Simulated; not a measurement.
# Sn2S3: a trial structure relaxed, part 4 of 4

Where does Sn2S3 go from the start given, Ga3Ni2 type (P-3m1, No. 164)?

DFT PBE, scalar-relativistic, plane waves, PAW. Earlier steps stand in the parts before.

### Step 5. Changing settings: xc lda, eigensolver.kind davidson, ecutwfc left out

File input.yaml:

```yaml
crystal:
  lattice:
    - [3.9091386798, 0.0, 0.0]
    - [-1.9545693399, 3.3854134036, 0.0]
    - [0.0, 0.0, 9.6853973406]
  atoms:
    - { symbol: Sn, position: [0.3333333333, 0.6666666667, 0.1774172292] }
    - { symbol: Sn, position: [0.6666666667, 0.3333333333, 0.8225827708] }
    - { symbol: S, position: [0.0, 0.0, 0.0] }
    - { symbol: S, position: [0.3333333333, 0.6666666667, 0.6821985799] }
    - { symbol: S, position: [0.6666666667, 0.3333333333, 0.3178014201] }
kpoints:
  mp_grid: { grid: [12, 12, 4] }
hamiltonian:
  xc: lda
scf:
  occupations: { method: gaussian, width: 0.1 }
  eigensolver: { kind: davidson }
output:
  forces: true
  eigenvalues: true
  stress: true
```

Run with:

```console
$ dft run input.yaml --threads 1 --pin off --max-ram 2560MiB --backend cpu --events-out ev --progress --plain --runs-dir out
```

What it wrote (excerpt; [...] marks lines left out):

```text
Warning: RAYON_NUM_THREADS=1 ignored (pool sized by the plan → 1); use --threads N
[...]
Pseudopotentials: kind: paw
Pseudopotential: Sn, paw, valence charge 14, recommended cutoff 420 eV (normal), Sn.paw
Pseudopotential: S, paw, valence charge 6, recommended cutoff 420 eV (normal), S.paw
Functional definition: SPW92
[...]
Crystal: 5 atoms, lattice volume = 128.177 Å³
Basis set: ecut = 420 eV, 2529 PW (Γ)
[...]
  atom   2  Sn     0.00000000     0.00000000    -0.00215487
  atom   3  S     -0.00000000     0.00000000     0.00000000
  atom   4  S      0.00000000     0.00000000     0.31470283
  atom   5  S     -0.00000000     0.00000000    -0.31470283
[...]
--- Stress (GPa, compression-positive) ---
       -4.257636      -0.000000       0.000000
        0.000000      -4.257636       0.000000
        0.000000       0.000000      -3.768244
  P = ⅓ Tr σ = -4.0945 GPa (-40.945 kbar)
--- Band table (eV; the first three rows and the last of 69) ---
[... band rows left out ...]
[...]
```

Run time: 19 s. Hardware: 1 thread of Arm Neoverse V1, shared host; peak memory 0.42 GiB.

```csv
run,ending,energy change,pressure (GPa),gap (eV),force (eV/Å),cycles,time
step 4,converged,-,0.0,0.00,0.00,-,97 s
variant,converged,not comparable,-4.1,0.00,0.31,7,19 s
```

Total energies don't compare across a change of functional; the pressure goes from 0.0 to -4.1 GPa and the largest force goes from 0.00 to 0.31 eV/Å. At this fixed cell a lower pressure means that this functional prefers a smaller volume than the reference.

### Step 6. Ranking

This closing draws on all 4 parts.

Formation energies count from the elements, computed with the same settings in runs not shown here.

Rows marked E are candidates relaxed earlier by the same steps.

| candidate | start | space group at the end | atoms | volume (Å³/atom) | energy above the lowest (meV/atom) | gap on the mesh (eV) | formation energy (eV/atom) |
| --- | --- | --- | --- | --- | --- | --- | --- |
| A | Ga3Ni2 type (P-3m1, No. 164) | P-3m1 | 5 | 25.64 | 0.0 | 0.00 | -0.360 |
| E1 | tetradymite type (R-3m, No. 166) | R-3m | 5 | 26.26 | 0.8 | 0.00 | -0.360 |

**Reading.** A and E1 end within 0.8 meV/atom of each other, too close to rank at this accuracy. The ranking holds among these candidates alone. With -0.36 eV/atom the lowest lies under the elements, which doesn't yet make it stable against other compounds of them. Layers here are held mostly by dispersion, which this level lacks, so their spacing and the stiffness across them are unreliable there.
